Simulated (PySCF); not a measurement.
# C3H11GeNO: runs on many settings

Which settings matter for C3H11GeNO (`CCC[O][GeH2][NH2]`)?

The runs use PySCF 2.14.0, with density-fitted response routines of our own; the level of theory stands in each step. All values are computed, except where a source is named. Atoms are numbered from 0 throughout.

**1. The molecule as given**

17 atoms, charge 0, multiplicity 1; geometry from: GFN2-xTB.

Bonds of the start (Å): C0–C1 1.52, C1–C2 1.53, C2–O3 1.41, O3–Ge4 1.77, Ge4–N5 1.80, C0–H6 1.09, C0–H7 1.09, C0–H8 1.09, C1–H9 1.09, C1–H10 1.09, C2–H11 1.10, C2–H12 1.10, Ge4–H13 1.50, Ge4–H14 1.50, N5–H15 1.01, N5–H16 1.01.

**2. Shielding tensors: PBE0/pcSseg-1**

Job settings and geometry (Å):

```
{"job": {"kind": "nmr", "xc": "PBE0", "basis": "pcSseg-1"}, "charge": 0, "multiplicity": 1}
C     -2.959298    -0.059587    -0.130999
C     -1.550225    -0.635470    -0.096823
C     -0.492945     0.462644    -0.047862
O      0.782935    -0.139705    -0.016785
Ge     2.358961     0.653274     0.039738
N      3.593206    -0.654639     0.059562
H     -3.693313    -0.860653    -0.166470
H     -3.147498     0.543615     0.754412
H     -3.093812     0.570670    -1.007238
H     -1.426461    -1.274728     0.779117
H     -1.372860    -1.247998    -0.982583
H     -0.587649     1.110121    -0.928440
H     -0.643572     1.084209     0.843571
H      2.555459     1.497775    -1.189934
H      2.483603     1.466806     1.299358
H      3.617171    -1.242152    -0.763455
H      3.569300    -1.262152     0.867917
```

Level: GIAO PBE0/pcSseg-1 NMR shielding, non-relativistic, gas phase.

Command:

```
$ OMP_NUM_THREADS=1 python probes_run.py task.json out
```

One launch serves the whole session: the jobs run in the order shown.

The program printed:

```text
coarse grid: 60448 points
cycle   1  E = -2326.9728098700  dE = -1.672e-01  |g| = 1.162e+00  |ddm| = 3.587e+00
cycle   2  E = -2326.7184730356  dE =  2.543e-01  |g| = 1.618e+00  |ddm| = 1.943e+00
cycle   3  E = -2327.1236653179  dE = -4.052e-01  |g| = 2.688e-01  |ddm| = 1.486e+00
cycle   4  E = -2327.1355156978  dE = -1.185e-02  |g| = 8.370e-02  |ddm| = 2.377e-01
cycle   5  E = -2327.1365452637  dE = -1.030e-03  |g| = 2.075e-02  |ddm| = 6.985e-02
cycle   6  E = -2327.1366319005  dE = -8.664e-05  |g| = 5.869e-03  |ddm| = 1.697e-02
cycle   7  E = -2327.1366381616  dE = -6.261e-06  |g| = 8.365e-04  |ddm| = 4.391e-03
final grid: 127960 points
cycle   8  E = -2327.1365366444  dE = -4.033e-08  |g| = 8.864e-04  |ddm| = 1.977e-03
cycle   9  E = -2327.1365365617  dE =  8.275e-08  |g| = 1.122e-03  |ddm| = 1.631e-03
cycle  10  E = -2327.1365368188  dE = -2.572e-07  |g| = 1.095e-04  |ddm| = 8.598e-04
cycle  11  E = -2327.1365368210  dE = -2.145e-09  |g| = 3.636e-05  |ddm| = 1.020e-04
cycle  12  E = -2327.1365368212  dE = -2.137e-10  |g| = 3.463e-06  |ddm| = 2.833e-05
converged SCF energy = -2327.1365368212

GIAO shielding tensors (ppm)
atom      isotropic    diamagn.    paramagn.     s11        s22        s33       span
  0 C      175.591     246.374     -70.783    168.701    169.415    188.656     19.955
  1 C      155.705     247.928     -92.222    138.222    157.449    171.445     33.224
  2 C      115.623     244.931    -129.308     82.336    102.462    162.073     79.737
  3 O      285.977     407.572    -121.595    243.057    287.548    327.325     84.268
  4 Ge    1340.617    2756.612   -1415.995   1222.706   1338.599   1460.546    237.840
  5 N      247.903     322.650     -74.747    239.457    239.802    264.449     24.992
  6 H       30.551      27.331       3.220     26.036     27.820     37.797     11.761
  7 H       30.991      29.191       1.800     26.613     29.212     37.148     10.535
  8 H       30.994      29.138       1.856     26.615     29.217     37.149     10.533
  9 H       30.012      32.438      -2.426     25.586     30.183     34.266      8.680
 10 H       30.012      32.381      -2.369     25.587     30.182     34.267      8.679
 11 H       28.020      32.601      -4.581     22.684     28.678     32.698     10.015
 12 H       28.020      32.654      -4.635     22.684     28.680     32.696     10.012
 13 H       26.721      29.278      -2.556     19.931     21.992     38.241     18.310
 14 H       26.720      29.309      -2.589     19.928     21.989     38.243     18.315
 15 H       30.927      32.744      -1.817     23.529     26.515     42.737     19.209
 16 H       30.927      32.835      -1.907     23.529     26.516     42.737     19.209
```

Run time: 38 s. Hardware: 1 thread of Intel Xeon Platinum 8259CL at 2.50GHz, shared host; peak memory 0.76 GiB.

Shifts follow as δ = σ(reference) − σ, with reference shieldings (ppm) from runs at the same level and on the same kind of geometry: ¹H TMS 31.72, ¹³C TMS 186.9, ¹⁵N NH3 267.7, ¹⁷O H2O 336.1, ⁷³Ge GeMe4 1331. The references are single molecules in the gas phase, so shifts against H2O, NH3, PH3, H3PO4 or CFCl3 are not on the usual liquid scales and can be off by tens of ppm. Atoms listed in one row are averaged.

```csv
atoms,environment,σ (ppm),δ (ppm)
C2,sp3 CH2 bonded to O,115.6,71.3
C1,sp3 CH2,155.7,31.2
C0,methyl carbon,175.6,11.3
"H13, H14","hydrogen on a germanium bonded to N, O",26.72,5.00
"H11, H12",hydrogen on an sp3 CH2 bonded to O,28.02,3.70
"H9, H10",hydrogen on an sp3 CH2,30.01,1.71
"H6, H7, H8",hydrogen on a methyl carbon,30.85,0.87
"H15, H16",hydrogen on a nitrogen bonded to Ge,30.93,0.79
O3,"oxygen bonded to C, Ge",286.0,50.1
Ge4,"germanium bonded to N, O, 2 H",1341,-10
N5,"nitrogen bonded to Ge, 2 H",247.9,19.8
```

Charges from the same density, by scheme (e):

```csv
atoms,Mulliken,IAO,Hirshfeld,ESP fit
C0,-0.29,-0.42,-0.12,-0.39
C1,-0.28,-0.25,-0.07,0.24
C2,0.12,-0.04,0.00,0.30
O3,-0.74,-0.64,-0.26,-0.64
Ge4,0.81,0.98,0.44,0.89
N5,-0.66,-0.80,-0.32,-1.06
```

Mayer bond orders: C0–C1 1.05, C1–C2 1.03, C2–O3 0.90, O3–Ge4 0.79, Ge4–N5 1.04.

**3. Ultraviolet spectrum: PBE0/def2-SVPD**

Settings changed since step 2:

```diff
@@ -1,2 +1,2 @@
-{"job": {"kind": "nmr", "xc": "PBE0", "basis": "pcSseg-1"}, "charge": 0, "multiplicity": 1}
+{"job": {"kind": "uv", "xc": "PBE0", "basis": "def2-SVPD", "nstates": 6, "ntriplets": 2}, "charge": 0, "multiplicity": 1}
 C     -2.959298    -0.059587    -0.130999
```

Method: TDDFT PBE0/def2-SVPD, vertical, gas phase, core orbitals frozen in the response.

The program printed:

```text
coarse grid: 60448 points
cycle   1  E = -2326.8287784797  dE = -1.531e-01  |g| = 8.414e-01  |ddm| = 5.230e+00
cycle   2  E = -2326.5906653200  dE =  2.381e-01  |g| = 1.386e+00  |ddm| = 2.885e+00
cycle   3  E = -2326.9547771643  dE = -3.641e-01  |g| = 1.725e-01  |ddm| = 1.699e+00
cycle   4  E = -2326.9600423507  dE = -5.265e-03  |g| = 5.478e-02  |ddm| = 2.657e-01
cycle   5  E = -2326.9605926894  dE = -5.503e-04  |g| = 1.685e-02  |ddm| = 1.071e-01
cycle   6  E = -2326.9606528580  dE = -6.017e-05  |g| = 3.546e-03  |ddm| = 3.006e-02
cycle   7  E = -2326.9606555876  dE = -2.730e-06  |g| = 4.747e-04  |ddm| = 7.480e-03
final grid: 127960 points
cycle   8  E = -2326.9605485472  dE = -1.113e-07  |g| = 4.825e-04  |ddm| = 1.041e-02
cycle   9  E = -2326.9605485278  dE =  1.947e-08  |g| = 5.625e-04  |ddm| = 1.514e-03
cycle  10  E = -2326.9605486086  dE = -8.086e-08  |g| = 3.233e-05  |ddm| = 6.907e-04
cycle  11  E = -2326.9605486088  dE = -1.974e-10  |g| = 9.389e-06  |ddm| = 5.462e-05
converged SCF energy = -2326.9605486088

Static polarisability (au): isotropic 80.476, principal 69.709 74.738 96.980

Singlet excitations
state   eV       nm        f      main configurations
  1   6.7201    184.5   0.04311   H-1->L 0.95
  2   6.8946    179.8   0.00204   H->L 0.96
  3   6.9382    178.7   0.00068   H->L+1 0.79, H->L+2 0.18
  4   7.3727    168.2   0.01609   H-1->L+1 0.86
  5   7.4085    167.4   0.03225   H->L+2 0.70, H->L+1 0.18, H->L+3 0.09
  6   7.6345    162.4   0.00559   H-2->L 0.46, H-1->L+2 0.32, H-1->L+3 0.18

Triplet excitations (Tamm-Dancoff, eV): 6.3346 6.6336
```

Wall time 54 s (1 thread of Intel Xeon Platinum 8259CL at 2.50GHz, shared host); peak memory 0.91 GiB.

The orbitals next to the gap, with their largest atomic shares:

```csv
orbital,eV,atoms
HOMO−3,-9.35,"C1 24 %, C0 13 %, H10 10 %"
HOMO−2,-8.25,"O3 48 %, C2 14 %, C1 11 %"
HOMO−1,-7.68,"N5 68 %, Ge4 8 %, H15 7 %"
HOMO,-7.61,"O3 57 %, C2 13 %, Ge4 8 %"
LUMO,0.47,"Ge4 38 %, N5 12 %, H16 12 %"
LUMO+1,0.73,"Ge4 22 %, C2 14 %, H11 8 %"
LUMO+2,0.99,"Ge4 22 %, C0 12 %, O3 11 %"
```

With each of the 6 states as a Gaussian band of 0.4 eV half-width at 1/e, the curve within the window shown has maxima at 182 nm (ε 2,000), 168 nm (ε 2,200) L/(mol cm). Beyond the last state computed it falls off for lack of states. The curve at chosen wavelengths:

nm, ε (L/mol/cm) and a bar:
```
      156        452 ####
      158        770 ########
      160       1168 ##############
      162       1585 ####################
      163       1776 #######################
      165       2075 ############################
      167       2226 ##############################
      169       2231 ##############################
      171       2139 #############################
      173       2023 ###########################
      174       1976 ##########################
      176       1927 ##########################
      178       1937 ##########################
      180       1975 ##########################
      182       1996 ###########################
      184       1958 ##########################
      185       1910 #########################
      187       1754 #######################
      189       1533 ####################
      191       1273 ################
      193       1007 ############
      195        759 ########
      196        648 #######
      198        456 ####
      200        309 ##
      202        201
```

Ground-state properties from the same run:

```csv
property,computed
dipole moment (D),0.59
polarisability (Å³),11.93
HOMO–LUMO gap (eV),8.07
−ε(HOMO) (eV),7.61
```

**4. NMR shieldings: PBE0/pcSseg-1**

Settings changed since step 3:

```diff
@@ -1,4 +1,4 @@
-{"job": {"kind": "uv", "xc": "PBE0", "basis": "def2-SVPD", "nstates": 6, "ntriplets": 2}, "charge": 0, "multiplicity": 1}
+{"job": {"kind": "nmr", "xc": "PBE0", "basis": "pcSseg-1", "pop": false, "grid": 0, "scf": {"max_cycle": 62}}, "charge": 0, "multiplicity": 1}
 C     -2.959298    -0.059587    -0.130999
-C     -1.550225    -0.635470    -0.096823
+C     -2.818391    -0.117175    -0.127581
 C     -0.492945     0.462644    -0.047862
```

Method: GIAO PBE0/pcSseg-1 NMR shielding, non-relativistic, gas phase.

The program printed:

```text
final grid: 14680 points
cycle   1  E = -2264.8641785979  dE =  1.940e+01  |g| = 2.440e+00  |ddm| = 2.622e+02
cycle   2  E = -2261.2269960365  dE =  3.637e+00  |g| = 2.990e+00  |ddm| = 3.981e+02
cycle   3  E = -2265.0566154166  dE = -3.830e+00  |g| = 1.528e+00  |ddm| = 4.490e+02
cycle   4  E = -2265.9799062776  dE = -9.233e-01  |g| = 5.929e-01  |ddm| = 7.006e+01
cycle   5  E = -2265.7858602241  dE =  1.940e-01  |g| = 7.812e-01  |ddm| = 5.741e+01
cycle   6  E = -2266.0305015251  dE = -2.446e-01  |g| = 2.849e-01  |ddm| = 2.456e+01
cycle   7  E = -2266.0585229821  dE = -2.802e-02  |g| = 1.203e-01  |ddm| = 4.533e+00
cycle   8  E = -2266.0653919100  dE = -6.869e-03  |g| = 2.601e-02  |ddm| = 3.684e+00
cycle   9  E = -2266.0655703969  dE = -1.785e-04  |g| = 8.708e-03  |ddm| = 1.213e+00
cycle  10  E = -2266.0655895496  dE = -1.915e-05  |g| = 3.075e-03  |ddm| = 6.992e-01
cycle  11  E = -2266.0655931733  dE = -3.624e-06  |g| = 2.291e-03  |ddm| = 3.735e-01
cycle  12  E = -2266.0655951931  dE = -2.020e-06  |g| = 6.679e-04  |ddm| = 3.222e-02
cycle  13  E = -2266.0655954307  dE = -2.376e-07  |g| = 2.550e-04  |ddm| = 2.210e-02
cycle  14  E = -2266.0655954534  dE = -2.272e-08  |g| = 1.620e-04  |ddm| = 7.119e-03
cycle  15  E = -2266.0655954590  dE = -5.614e-09  |g| = 4.709e-05  |ddm| = 3.238e-03
cycle  16  E = -2266.0655954597  dE = -6.685e-10  |g| = 2.450e-05  |ddm| = 1.802e-03
converged SCF energy = -2266.0655954597

GIAO shielding tensors (ppm)
atom      isotropic    diamagn.    paramagn.     s11        s22        s33       span
  0 C      371.280     381.218      -9.938    195.265    229.161    689.414    494.149
  1 C      496.405     429.622      66.783    340.345    371.539    777.331    436.986
  2 C       27.290     243.776    -216.487    -87.219     30.792    138.296    225.515
  3 O      158.656     402.862    -244.206    -33.899    147.377    362.491    396.390
  4 Ge    1336.374    2754.109   -1417.735   1227.087   1342.224   1439.812    212.725
  5 N      239.528     321.325     -81.797    219.322    239.914    259.348     40.026
  6 H       26.873      50.446     -23.573     15.762     21.276     43.581     27.819
  7 H       27.011      34.394      -7.383     17.439     24.984     38.610     21.171
  8 H       27.006      35.068      -8.062     17.433     24.989     38.596     21.163
  9 H       16.682      15.294       1.387     12.219     16.401     21.426      9.207
 10 H       16.681      15.380       1.301     12.218     16.397     21.429      9.211
 11 H       23.013      25.672      -2.659     10.917     25.047     33.075     22.158
 12 H       23.003      25.627      -2.624     10.906     25.030     33.075     22.169
 13 H       26.687      27.148      -0.461     19.992     21.963     38.105     18.114
 14 H       26.688      27.174      -0.486     19.993     21.962     38.109     18.116
 15 H       30.180      30.911      -0.731     22.955     25.760     41.825     18.870
 16 H       30.183      31.007      -0.825     22.957     25.765     41.826     18.869
```

Run time: 22 s. Hardware: 1 thread of Intel Xeon Platinum 8259CL at 2.50GHz, shared host; peak memory 0.87 GiB.

It converged, yet the result is unsound: one atom of the first bond was moved so that the bond is 0.1 times as long; grid level 0 is too coarse. Its HOMO lies at -6.36 eV, against -7.53 eV in step 2 (PBE0/pcSseg-1).

[end of part 1 of 2]
